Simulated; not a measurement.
# CH3BBrFS: vertical energies of changing the electron count from a Python script

A script is to give vertical energies of changing the electron count; the system is CH3BBrFS.

Program: the Python package of the program. Level of theory: MP2/6-31G*. These are calculated values, not measurements.

### Step 1. Starting point

Bond lengths: C1–S2 1.843 Å, S2–B3 1.915 Å, B3–F4 1.356 Å, B3–Br5 2.015 Å, C1–H6 1.164 Å, C1–H7 1.086 Å, C1–H8 1.070 Å. Angles: C1–S2–B3 95.3°, S2–C1–H6 105.4°, S2–C1–H7 108.6°, S2–C1–H8 108.7°, H6–C1–H7 109.1°, H6–C1–H8 111.3°, H7–C1–H8 113.5°, S2–B3–F4 118.7°, S2–B3–Br5 118.7°, F4–B3–Br5 122.5°.

No structure file is read: the coordinates are typed or built in the script.

### Step 2. The code

File ch3bbrfs_ip.py:

```python
'''Vertical ionisation energy of CH3BBrFS.'''

import dft


def single_point(molecule, charge=0, unpaired=0):
    calc = (
        molecule.calculation()
        .basis(gaussian='6-31G*')
        .correlation('mp2')
    )
    if charge:
        calc = calc.charge(charge)
    if unpaired:
        calc = calc.spin('collinear', total=unpaired)
    return calc.run(threads=1, backend='cpu').report['free_energy_ev']

GEOMETRY = '''
C     0.34150   -0.55510    1.10210
S     0.92250    0.94000    0.19520
B    -0.35160    0.79180   -1.22670
F    -1.52020    1.47280   -1.12870
Br    0.12660   -0.31360   -2.84240
H    -0.77100   -0.34120    1.36790
H     0.91410   -0.64780    2.02040
H     0.43010   -1.40400    0.45630
'''

ch3bbrfs = dft.Crystal.molecule()
for line in GEOMETRY.strip().splitlines():
    symbol, *xyz = line.split()
    ch3bbrfs = ch3bbrfs.atom(symbol, [float(v) for v in xyz])

# delta-SCF style differences, no relaxation
parent = single_point(ch3bbrfs, 0, 0)
cation = single_point(ch3bbrfs, 1, 1)
print(f'E(N)   = {parent:.5f} eV')
print(f'E(N-1) = {cation:.5f} eV  (1 unpaired)')
print(f'vertical ionisation energy {cation - parent:.3f} eV')
```

### Step 3. What the engine is handed

The engine receives this input (first run):

```yaml
crystal:
  periodic: [false, false, false]
  atoms:
    - { symbol: C, position_ang: [0.3415, -0.5551, 1.1021] }
    - { symbol: S, position_ang: [0.9225, 0.94, 0.1952] }
    - { symbol: B, position_ang: [-0.3516, 0.7918, -1.2267] }
    - { symbol: F, position_ang: [-1.5202, 1.4728, -1.1287] }
    - { symbol: Br, position_ang: [0.1266, -0.3136, -2.8424] }
    - { symbol: H, position_ang: [-0.771, -0.3412, 1.3679] }
    - { symbol: H, position_ang: [0.9141, -0.6478, 2.0204] }
    - { symbol: H, position_ang: [0.4301, -1.404, 0.4563] }
basis:
  gaussian:
    orbitals: "6-31G*"
correlation:
  method: mp2
```

### Step 4. Running it

On the command line:

```sh
$ python ch3bbrfs_ip.py
```

Log:

```text
E(N)   = -85286.22487 eV
E(N-1) = -85277.22526 eV  (1 unpaired)
vertical ionisation energy 9.000 eV
```

Run time: 15 s. Hardware: 1 thread of Arm Neoverse N1, shared host; peak memory 0.39 GiB.

### Step 5. What changed from run to run

The engine's inputs for the other runs:

Run 2, against run 1:

```diff
@@ -14,0 +15,4 @@
+magnetization:
+  spin_polarized: true
+  initial_magnetization: 1.0
+total_charge: 1.0
```

### Step 6. The runs side by side

One row for each of the 2 runs:

| run | system | unpaired or total moment | energy (eV) | <S²> | iterations in all | CPU time (s) |
| --- | --- | --- | --- | --- | --- | --- |
| 1 | CH3BBrFS | not set | -85286.2249 | 0.00 | 13 | 4.6 |
| 2 | CH3BBrFS, charge +1 | 1 | -85277.2253 | 0.76 | 26 | 10 |

Totals carry meaning only in balanced differences at one level of theory.

### Step 7. Results

| quantity | value |
| --- | --- |
| vertical ionisation energy | 9.000 eV |
| runs compared | 2 |

The ionisation energy is a difference of two total energies at the neutral geometry. At this unrelaxed geometry removing an electron costs 9.00 eV. The geometry is a force-field or estimated start, not a minimum of this method, and the basis set is short of its limit. All parts are taken at fixed geometry, without zero-point energy. At an unrelaxed start these energies can be a whole eV from those at the minimum, and a small affinity can change sign.
